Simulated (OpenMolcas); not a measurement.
# A workflow on C2H4Cl2CuN2 (Cu(dadH)Cl2)

Wanted: a series of 8 runs (ROHF/ANO-R0, CASSCF(9,5)/ANO-R1, CASPT2[IPEA 0](9,5)/ANO-R1, SC-NEVPT2(9,5)/ANO-R1, MC-PDFT[tPBE](9,5)/ANO-R1) of C2H4Cl2CuN2 (Cu(dadH)Cl2). 

The results are computed with OpenMolcas 26.06.

1 further run of the same task is left out (it didn't finish).

## (1) The structure to begin with

C2H4Cl2CuN2 has 11 atoms, charge 0, and is taken as a doublet. As SMILES, `[Cl][Cu]1([Cl])<-[NH]=CC=[NH]->1`. Geometry: a GFN2-xTB relaxation, a rough one for these elements and not checked as a minimum. This is one conformer, not always the lowest.

Bond lengths: Cu1–N2 1.857 Å, N2–C3 1.317 Å, C3–C4 1.400 Å, Cu1–N5 1.856 Å, C4–N5 1.317 Å, Cu1–Cl10 2.114 Å, Cu1–Cl11 2.114 Å, N2–H6 1.014 Å, C3–H7 1.081 Å, C4–H8 1.082 Å, N5–H9 1.014 Å. Some angles: Cu1–N2–C3 112.4°, N2–Cu1–N5 84.9°, N2–Cu1–Cl10 167.7°, N2–Cu1–Cl11 91.4°, N5–Cu1–Cl10 91.4°, N5–Cu1–Cl11 167.7°, Cl10–Cu1–Cl11 94.5°, N2–C3–C4 114.4°, C3–C4–N5 114.4°, Cu1–N5–C4 112.4°.

## (2) A single-point energy at ROHF/ANO-R0 (sfX2C) (run 1)

The input, mol.xyz:

```xyz
11

Cu    -0.931790    -0.927360    -0.011600
N      0.915750    -0.844190     0.151610
C      1.376380     0.382280     0.015310
C      0.388480     1.374760     0.006370
N     -0.838400     0.921400    -0.149570
H      1.562830    -1.620400     0.071550
H      2.433390     0.592470    -0.074360
H      0.601920     2.429850     0.111130
H     -1.611790     1.571860    -0.070900
Cl    -3.031650    -0.856310     0.224790
Cl    -0.865120    -3.024370    -0.274320
```

The input, step1.input:

```
* C2H4Cl2CuN2 Hartree-Fock
>>> EXPORT MOLCAS_PRINT=2
&GATEWAY
COORD = mol.xyz
BASIS = ANO-R0
GROUP = NoSym
&SEWARD
&SCF
UHF
SPIN = 2
PRORBITALS = 0
&RASSCF
FILEORB = $Project.UnaOrb
SPIN = 2
NACTEL = 1 0 0
INACTIVE = 46
RAS2 = 1
OUTORBITALS = Canonical
ORBLISTING = NoCore
```

Started as:

```sh
$ export MOLCAS_MEM=1860
$ pymolcas step1.input > step1.log
```

The log of the run:

```text
--- Start Module: gateway ---
[...]
--- Stop Module: gateway /rc=_RC_ALL_IS_WELL_ ---
[...]
      Basis functions           57
[...]
--- Start Module: scf ---
[...]
       Convergence after  58 Iterations
[...]
::    Total SCF energy                              -2761.3281075475
[...]
      Total spin, S                                     0.8693580044
[...]
--- Stop Module: scf /rc=_RC_ALL_IS_WELL_ ---
[...]
--- Start Module: rasscf ---
[...]
      Number of active orbitals                  1
[...]
      Spin quantum number                      0.5
[...]
      Active orbitals                            1
[...]
      Number of CSFs                             1
[...]
      Number of root(s) required                 1
[...]
      Convergence after 19 iterations
[...]
      printout of CI-coefficients larger than  0.05 for root  1
      energy=   -2761.296146
      conf/sym  1     Coeff  Weight
             1  u   1.00000 1.00000
      Natural orbitals and occupation numbers for root  1
      sym 1:   1.000000
      ************************************************************************************************************************
      *                                                    Final results                                                     *
[...]
::    RASSCF root number  1 Total energy:  -2761.29614592
[...]
      Total electronic charge=   93.000000
      Total            charge=   -0.000000
[...]
      Dipole Moment (debye):
      Origin of the operator (angstrom)=   -0.8980   -0.8941   -0.0113
                   X=  9.4290E+00               Y=  9.3920E+00               Z=  1.2025E-01           Total=  1.3309E+01
      Quadrupole Moment (debye*angstrom):
[...]
--- Stop Module: rasscf /rc=_RC_ALL_IS_WELL_ ---
[...]
```

Wall time 17 s (1 thread of Arm Neoverse V1, shared host); peak memory 0.41 GiB.

## (3) The vertical excitations at CASSCF(9,5)/ANO-R1 (sfX2C, RICD fitting, 5 states averaged) (run 2)

mol.xyz is that of step 2.

The input, step2.inp:

```
* C2H4Cl2CuN2 CASSCF

&GATEWAY
  Coord=mol.xyz
  Basis=ANO-R0
  Group=NoSym

&SEWARD

&RASSCF
  FileOrb=$CurrDir/step1.RasOrb
  Alter=4
  1 31 43
  1 33 44
  1 34 45
  1 36 46
  Spin=2
  Nactel=9 0 0
  Inactive=42
  Ras2=5
  CIRoot=5 5 1
  OrbListing=Nothing
>>> COPY $Project.RunFile RUNFIL1
>>> COPY $Project.RasOrb INPORB

&GATEWAY
  Coord=mol.xyz
  Basis=ANO-R1
  Group=NoSym
  RICD

&SEWARD
>>> COPY $Project.RunFile RUNFIL2

&EXPBAS

&RASSCF
  FileOrb=$Project.ExpOrb
  Spin=2
  Nactel=9 0 0
  Inactive=42
  Ras2=5
  CIRoot=5 5 1
  OrbListing=NoCore
  OrbAppear=Compact
```

Started as:

```sh
$ export MOLCAS_MEM=1860
$ pymolcas step2.inp > step2.log
```

The log of the run, shortened:

```text
--- Start Module: gateway ---
[...]
--- Stop Module: gateway /rc=_RC_ALL_IS_WELL_ ---
[...]
      Basis functions           57
[...]
      Number of active orbitals                  5
[...]
      Spin quantum number                      0.5
[...]
      Active orbitals                            5
[...]
      Number of CSFs                             5
[...]
      Number of root(s) required                 5
[...]
      Convergence after 37 iterations
[...]
      printout of CI-coefficients larger than  0.05 for root  1
      energy=   -2761.294108
      conf/sym  11111     Coeff  Weight
             1  2222u  -0.79118 0.62596
             2  222u2  -0.05705 0.00326
             4  2u222   0.05504 0.00303
             5  u2222   0.60445 0.36536
[...]
      Natural orbitals and occupation numbers for root  1
      sym 1:   2.000000   2.000000   2.000000   2.000000   1.000000
      Natural orbitals and occupation numbers for root  2
      sym 1:   2.000000   1.000000   2.000000   2.000000   2.000000
      Natural orbitals and occupation numbers for root  3
      sym 1:   2.000000   2.000000   2.000000   1.000000   2.000000
[...]
::    RASSCF root number  1 Total energy:  -2761.29410805
::    RASSCF root number  2 Total energy:  -2761.20766416
[...]
      Basis functions          143
[...]
--- Start Module: expbas ---
[...]
      Convergence after 24 iterations
[...]
      Natural orbitals and occupation numbers for root  2
      sym 1:   2.000000   2.000000   1.000000   2.000000   2.000000
      Natural orbitals and occupation numbers for root  3
      sym 1:   2.000000   2.000000   2.000000   1.000000   2.000000
      Natural orbitals and occupation numbers for root  4
      sym 1:   2.000000   1.000000   2.000000   2.000000   2.000000
      Natural orbitals and occupation numbers for root  5
      sym 1:   1.000000   2.000000   2.000000   2.000000   2.000000
      ************************************************************************************************************************
      *                                                    Final results                                                     *
[...]
::    RASSCF root number  2 Total energy:  -2762.11432854
::    RASSCF root number  3 Total energy:  -2762.10822744
::    RASSCF root number  4 Total energy:  -2762.10325065
::    RASSCF root number  5 Total energy:  -2762.10194522
[...]
      Total electronic charge=   93.000000
      Total            charge=   -0.000000
[...]
```

It took 62 s on 1 thread of Arm Neoverse V1, shared host; peak memory 0.41 GiB.

The roots found:

```csv
excited state,energy (eV)
1,1.726
2,1.892
3,2.027
4,2.063
```

Runs 3 to 6 aren't shown in full; the table further down has their settings and results.

## (4) A single-point energy at CASPT2[IPEA 0](9,5)/ANO-R1 (sfX2C, RICD fitting, ipea shift 0 Eh, pt2 variant SS) (run 7)

mol.xyz is that of step 3.

The input, step7.input:

```
* C2H4Cl2CuN2 CASPT2

&GATEWAY
  Coord
  mol.xyz
  Basis
  ANO-R1
  Group
  NoSym
  RICD

&SEWARD

&RASSCF
  FileOrb
  $CurrDir/step2.RasOrb
  Spin
  2
  Nactel
  9 0 0
  Inactive
  42
  Ras2
  5
  OrbListing
  NoCore
  OrbAppear
  Compact

&CASPT2
  IPEA
  0
  Imaginary
  0.3
```

Started as:

```sh
$ export MOLCAS_MEM=1860
$ pymolcas step7.input > step7.log
```

The log of the run:

```text
--- Start Module: gateway ---
[...]
--- Stop Module: gateway /rc=_RC_ALL_IS_WELL_ ---
[...]
      Basis functions          143
[...]
--- Start Module: rasscf ---
[...]
      Number of active orbitals                  5
[...]
      Spin quantum number                      0.5
[...]
      Active orbitals                            5
[...]
      Number of CSFs                             5
[...]
      Number of root(s) required                 1
[...]
      Convergence after 38 iterations
[...]
      printout of CI-coefficients larger than  0.05 for root  1
      energy=   -2762.181383
      conf/sym  11111     Coeff  Weight
             1  2222u   1.00000 1.00000
      Natural orbitals and occupation numbers for root  1
      sym 1:   2.000000   2.000000   2.000000   2.000000   1.000000
      ************************************************************************************************************************
      *                                                    Final results                                                     *
[...]
::    RASSCF root number  1 Total energy:  -2762.18138343
[...]
      Total electronic charge=   93.000000
      Total            charge=   -0.000000
[...]
      Dipole Moment (debye):
      Origin of the operator (angstrom)=   -0.8980   -0.8941   -0.0113
                   X=  1.0946E+01               Y=  1.0902E+01               Z=  1.3838E-01           Total=  1.5450E+01
      Quadrupole Moment (debye*angstrom):
[...]
--- Stop Module: rasscf /rc=_RC_ALL_IS_WELL_ ---
[...]
--- Start Module: caspt2 ---
[...]
      E2 (Variational):          -1.4833859052
      Total energy:           -2763.6647693343
[...]
      Reference weight:           0.70520
[...]
::    CASPT2 Root  1     Total energy:  -2763.66476933
[...]
--- Stop Module: caspt2 /rc=_RC_ALL_IS_WELL_ ---
[...]
```

Wall time 68 s (1 thread of Arm Neoverse V1, shared host); peak memory 0.21 GiB.

## (5) A single-point energy at SC-NEVPT2(9,5)/ANO-R1 (sfX2C, RICD fitting, pt2 variant SC-NEVPT2) (run 8)

mol.xyz is that of step 4.

The input, step8.input:

```
* C2H4Cl2CuN2 NEVPT2
&GATEWAY
Coord=mol.xyz
Basis=ANO-R1
Group=NoSym
RICD
&SEWARD
&RASSCF
FileOrb=$CurrDir/step2.RasOrb
Spin=2
Nactel=9 0 0
Inactive=42
Ras2=5
OrbListing=NoCore
OrbAppear=Compact
&CASPT2
SC-NEVPT2
```

Started as:

```sh
$ export MOLCAS_MEM=1860
$ pymolcas step8.input > step8.log
```

The log of the run:

```text
--- Start Module: gateway ---
[...]
--- Stop Module: gateway /rc=_RC_ALL_IS_WELL_ ---
[...]
      Basis functions          143
[...]
--- Start Module: rasscf ---
[...]
      Number of active orbitals                  5
[...]
      Spin quantum number                      0.5
[...]
      Active orbitals                            5
[...]
      Number of CSFs                             5
[...]
      Number of root(s) required                 1
[...]
      Convergence after 38 iterations
[...]
      printout of CI-coefficients larger than  0.05 for root  1
      energy=   -2762.181383
      conf/sym  11111     Coeff  Weight
             1  2222u   1.00000 1.00000
      Natural orbitals and occupation numbers for root  1
      sym 1:   2.000000   2.000000   2.000000   2.000000   1.000000
      ************************************************************************************************************************
      *                                                    Final results                                                     *
[...]
::    RASSCF root number  1 Total energy:  -2762.18138343
[...]
      Total electronic charge=   93.000000
      Total            charge=   -0.000000
[...]
      Dipole Moment (debye):
      Origin of the operator (angstrom)=   -0.8980   -0.8941   -0.0113
                   X=  1.0946E+01               Y=  1.0902E+01               Z=  1.3838E-01           Total=  1.5450E+01
      Quadrupole Moment (debye*angstrom):
[...]
--- Stop Module: rasscf /rc=_RC_ALL_IS_WELL_ ---
[...]
--- Start Module: caspt2 ---
[...]
      E2 (Variational):          -1.4362357304
[...]
      E2 (Variational):          -1.4362086395
      Total energy:           -2763.6175920687
[...]
      Reference weight:           0.70783
[...]
::    SC-NEVPT2 Root  1     Total energy:  -2763.61759207
[...]
--- Stop Module: caspt2 /rc=_RC_ALL_IS_WELL_ ---
[...]
```

Run time: 64 s. Hardware: 1 thread of Arm Neoverse V1, shared host; peak memory 0.21 GiB.

## (6) The series

```csv
run,level,integral approximation,task,energy (Eh),dipole moment (D) of the reference,wall time
1,ROHF/ANO-R0 (sfX2C),none,energy,-2761.296146,13.31,17 s
2,"CASSCF(9,5)/ANO-R1 (sfX2C, RICD fitting, 5 states averaged)",RICD,excited,-2762.177744,15.33,62 s
3,"CASSCF(9,5)/ANO-R1 (sfX2C, RICD fitting, multiplet size 2, 5 states averaged)",RICD,magnetism,-2762.177743,–,27 s
4,"CASPT2[IPEA 0](9,5)/ANO-R1 (sfX2C, RICD fitting, ipea shift 0 Eh, multiplet size 2, pt2 variant MS, 5 states averaged)",RICD,magnetism,-2763.663188,–,70 s
5,"SC-NEVPT2(9,5)/ANO-R1 (sfX2C, RICD fitting, pt2 variant QD-SC-NEVPT2, 5 states averaged)",RICD,excited,-2763.616071,15.33,47 s
6,"MC-PDFT[tPBE](9,5)/ANO-R1 (sfX2C, RICD fitting, 5 states averaged)",RICD,excited,-2765.435672,15.33,44 s
7,"CASPT2[IPEA 0](9,5)/ANO-R1 (sfX2C, RICD fitting, ipea shift 0 Eh, pt2 variant SS)",RICD,energy,-2763.664769,15.45,68 s
8,"SC-NEVPT2(9,5)/ANO-R1 (sfX2C, RICD fitting, pt2 variant SC-NEVPT2)",RICD,energy,-2763.617592,15.45,64 s
```

## (7) Outcome

| quantity | value |
| --- | --- |
| run 8, SC-NEVPT2(9,5)/ANO-R1: total energy | -2763.61759 Eh |
| run 8, SC-NEVPT2(9,5)/ANO-R1: dipole moment (CASSCF density) | 15.45 D |

**Reading.** In run 1 the basis is minimal, so the values are rough. All runs together took 6.6 min, the longest 70 s.
